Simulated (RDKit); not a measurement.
# CH3NSSi (SMILES N#C[SiH2]S) at 3 levels

Aim: a comparison of 3 runs (MMFF94, UFF, extended Hückel) of CH3NSSi. The job is set up through a Python script.

Program for the calculation: RDKit 2026.09.1.

### Step 1. Starting point

The species is CH3NSSi (7 atoms), meant as a singlet with charge 0. SMILES: `N#C[SiH2]S`. The shape is that of a GFN2-xTB optimisation. This is one conformer, not always the lowest.

Bond lengths: N1–C2 1.145 Å, C2–Si3 1.867 Å, Si3–S4 2.148 Å, Si3–H5 1.457 Å, Si3–H6 1.451 Å, S4–H7 1.326 Å. Angles: N1–C2–Si3 178.6°, C2–Si3–S4 107.1°, C2–Si3–H5 106.9°, C2–Si3–H6 109.6°, S4–Si3–H5 110.2°, S4–Si3–H6 105.7°, Si3–S4–H7 97.0°, H5–Si3–H6 116.9°.

### Step 2. A single-point energy at MMFF94 (run 1)

mol.xyz reads:

```xyz
7

N     -0.692090    -2.229480     1.051160
C     -0.218900    -1.230540     0.752350
Si     0.533280     0.394120     0.223120
S     -0.906730     1.380500    -1.029640
H      1.732750     0.076270    -0.540970
H      0.699910     1.252390     1.380880
H     -1.148210     0.356730    -1.836900
```

run.py reads:

```python
# MMFF94 energy with RDKit
import json
import numpy as np
from rdkit import Chem
from rdkit.Chem import AllChem
from rdkit.Chem import rdDetermineBonds

molecule = Chem.MolFromXYZFile("mol.xyz")
rdDetermineBonds.DetermineBonds(molecule, charge=0)
print("perceived SMILES:", Chem.MolToSmiles(Chem.RemoveHs(molecule)))
symbols = [a.GetSymbol() for a in molecule.GetAtoms()]
start = molecule.GetConformer().GetPositions().copy()

props = AllChem.MMFFGetMoleculeProperties(molecule, mmffVariant="MMFF94")
ff = AllChem.MMFFGetMoleculeForceField(molecule, props)
e = ff.CalcEnergy()
g = np.array(ff.CalcGrad()).reshape(-1, 3)
print(f"MMFF94 energy {e:.5f} kcal/mol, gradient norm {np.linalg.norm(g):.4f} kcal/mol/angstrom")
print("atom  type  charge   gradient")
for i, a in enumerate(symbols):
    print(f"{a:<2}{i + 1:<3} {props.GetMMFFAtomType(i):4d} {props.GetMMFFPartialCharge(i):8.4f}  " + " ".join(f"{c:9.4f}" for c in g[i]))
names = ["Bond", "Angle", "StretchBend", "Oop", "Torsion", "VdW", "Ele"]
terms = []
for name in names:
    for other in names:
        getattr(props, f"SetMMFF{other}Term")(other == name)
    terms.append(AllChem.MMFFGetMoleculeForceField(molecule, props).CalcEnergy())
    print(f"{name:<12} {terms[-1]:11.5f} kcal/mol")
json.dump(dict(symbols=symbols, start=start.tolist(), energy=e, gradient=g.tolist(), charges_other=[props.GetMMFFPartialCharge(i) for i in range(len(symbols))], atom_types=[str(props.GetMMFFAtomType(i)) for i in range(len(symbols))], energy_term_names=names, energy_terms=terms), open("results.json", "w"))
```

Command:

```bash
$ python run.py
```

What it wrote:

```text
perceived SMILES: N#C[SiH2]S
MMFF94 energy 22.72026 kcal/mol, gradient norm 63.0022 kcal/mol/angstrom
atom  type  charge   gradient
N 1     42  -0.5571    17.0316   37.5019  -11.7910
C 2      4   0.2631   -14.2178  -31.4461    8.7885
Si3     19   1.0240    15.8191    8.6645    3.4069
S 4     15  -0.5100    -2.3215   -9.5464   -1.6272
H 5      5  -0.2000   -10.3058   -3.9999    5.5453
H 6      5  -0.2000    -7.0161   -8.2684   -9.1682
H 7     71   0.1800     1.0105    7.0945    4.8459
Bond             0.68394 kcal/mol
Angle            0.67964 kcal/mol
StretchBend     -0.01857 kcal/mol
Oop              0.00000 kcal/mol
Torsion          0.05196 kcal/mol
VdW             -0.23167 kcal/mol
Ele             21.55495 kcal/mol
```

Wall time 0.2 s (1 thread of Arm Neoverse V1, shared host).

### Step 3. A single-point energy at UFF (run 2)

mol.xyz is that of step 2.

job.py reads:

```python
import json
import numpy as np
from rdkit import Chem
from rdkit.Chem import AllChem
from rdkit.Chem import rdDetermineBonds

mol = Chem.MolFromXYZFile("mol.xyz")
rdDetermineBonds.DetermineBonds(mol, charge=0)
print("perceived SMILES:", Chem.MolToSmiles(Chem.RemoveHs(mol)))
symbols = [a.GetSymbol() for a in mol.GetAtoms()]
start = mol.GetConformer().GetPositions().copy()

ff = AllChem.UFFGetMoleculeForceField(mol)
e = ff.CalcEnergy()
g = np.array(ff.CalcGrad()).reshape(-1, 3)
print(f"UFF energy {e:.5f} kcal/mol, gradient norm {np.linalg.norm(g):.4f} kcal/mol/angstrom")
json.dump(dict(symbols=symbols, start=start.tolist(), energy=e, gradient=g.tolist()), open("results.json", "w"))
```

Command:

```bash
$ python job.py
```

What it wrote:

```text
perceived SMILES: N#C[SiH2]S
UFF energy 3.06018 kcal/mol, gradient norm 88.3733 kcal/mol/angstrom
```

It took 0.2 s on 1 thread of Arm Neoverse V1, shared host.

### Step 4. Energy and one-electron properties at extended Hückel (run 3)

mol.xyz is that of step 3.

run.py reads:

```python
import json
import numpy as np
from rdkit import Chem
from rdkit.Chem import AllChem
from rdkit.Chem import rdDetermineBonds
from rdkit.Chem import rdEHTTools

mol = Chem.MolFromXYZFile("mol.xyz")
symbols = [a.GetSymbol() for a in mol.GetAtoms()]
start = mol.GetConformer().GetPositions().copy()

ok, res = rdEHTTools.RunMol(mol, keepOverlapAndHamiltonianMatrices=True)
if not ok:
    raise RuntimeError("the extended Hueckel run failed")
eps = np.array(res.GetOrbitalEnergies())
nel = res.numElectrons
homo = (nel + 1) // 2 - 1
print(f"{res.numOrbitals} orbitals, {nel} valence electrons, sum of one-electron energies {res.totalEnergy:.4f} eV")
for i in range(max(0, homo - 5), min(len(eps), homo + 6)):
    print(f"{i + 1:4d} {eps[i]:10.4f} eV", "(HOMO)" if i == homo else "(LUMO)" if i == homo + 1 else "")
q = np.array(res.GetAtomicCharges())
print("Mulliken charges:", " ".join(f"{a}{i + 1}={c:+.3f}" for i, (a, c) in enumerate(zip(symbols, q))))
op = res.GetReducedOverlapPopulationMatrix()
pairs = [(k, i, op[i * (i + 1) // 2 + k]) for i in range(len(symbols)) for k in range(i) if abs(op[i * (i + 1) // 2 + k]) > 0.1]
print("reduced overlap populations above 0.1")
for k, i, p in pairs:
    print(f"  {symbols[k]}{k + 1}-{symbols[i]}{i + 1} {p:7.3f}")
json.dump(dict(symbols=symbols, start=start.tolist(), energy=res.totalEnergy * 23.060548, homo=eps[homo], lumo=eps[homo + 1] if homo + 1 < len(eps) else None, orbital_energies=eps.round(4).tolist(), charges_mulliken=q.tolist(), bond_orders=[[k + 1, i + 1, round(p, 4)] for k, i, p in pairs], nel=nel), open("results.json", "w"))
```

Command:

```bash
$ python run.py
```

What it wrote:

```text
19 orbitals, 22 valence electrons, sum of one-electron energies -371.1010 eV
   6   -14.7834 eV
   7   -14.6515 eV
   8   -14.0279 eV
   9   -13.4549 eV
  10   -11.7961 eV
  11   -10.9366 eV (HOMO)
  12    -8.1681 eV (LUMO)
  13    -8.1439 eV
  14     1.2804 eV
  15     7.1441 eV
  16     8.3563 eV
Mulliken charges: N1=-0.899 C2=+0.517 Si3=+1.004 S4=-0.179 H5=-0.214 H6=-0.206 H7=-0.024
reduced overlap populations above 0.1
  N1-C2   1.720
  C2-Si3   0.733
  Si3-S4   0.706
  Si3-H5   0.730
  Si3-H6   0.744
  S4-H7   0.730
```

It took 0.18 s on 1 thread of Arm Neoverse V1, shared host.

Atomic charges (e):

```
atom  Mulliken
  N1    -0.899
  C2    +0.517
 Si3    +1.004
  S4    -0.179
  H5    -0.214
  H6    -0.206
  H7    -0.024
```

### Step 5. Overview of the runs

```
run            level        task  energy (Eh)  largest force (eV/Å)  wall time
  1           MMFF94      energy     0.036207                 1.858      0.2 s
  2              UFF      energy     0.004877                 2.181      0.2 s
  3  extended Hückel  properties   -13.637709                     –     0.18 s
```

### Step 6. What came out

| quantity | value |
| --- | --- |
| run 3: sum of orbital energies | -13.63771 Eh |
| run 3: HOMO energy | -10.94 eV |
| run 3: LUMO energy | -8.17 eV |
| run 3: HOMO–LUMO gap | 2.77 eV |

In words: Force-field and semi-empirical energies have zeros of their own, so their totals don't compare. All runs together took 0.58 s, the longest 0.2 s.
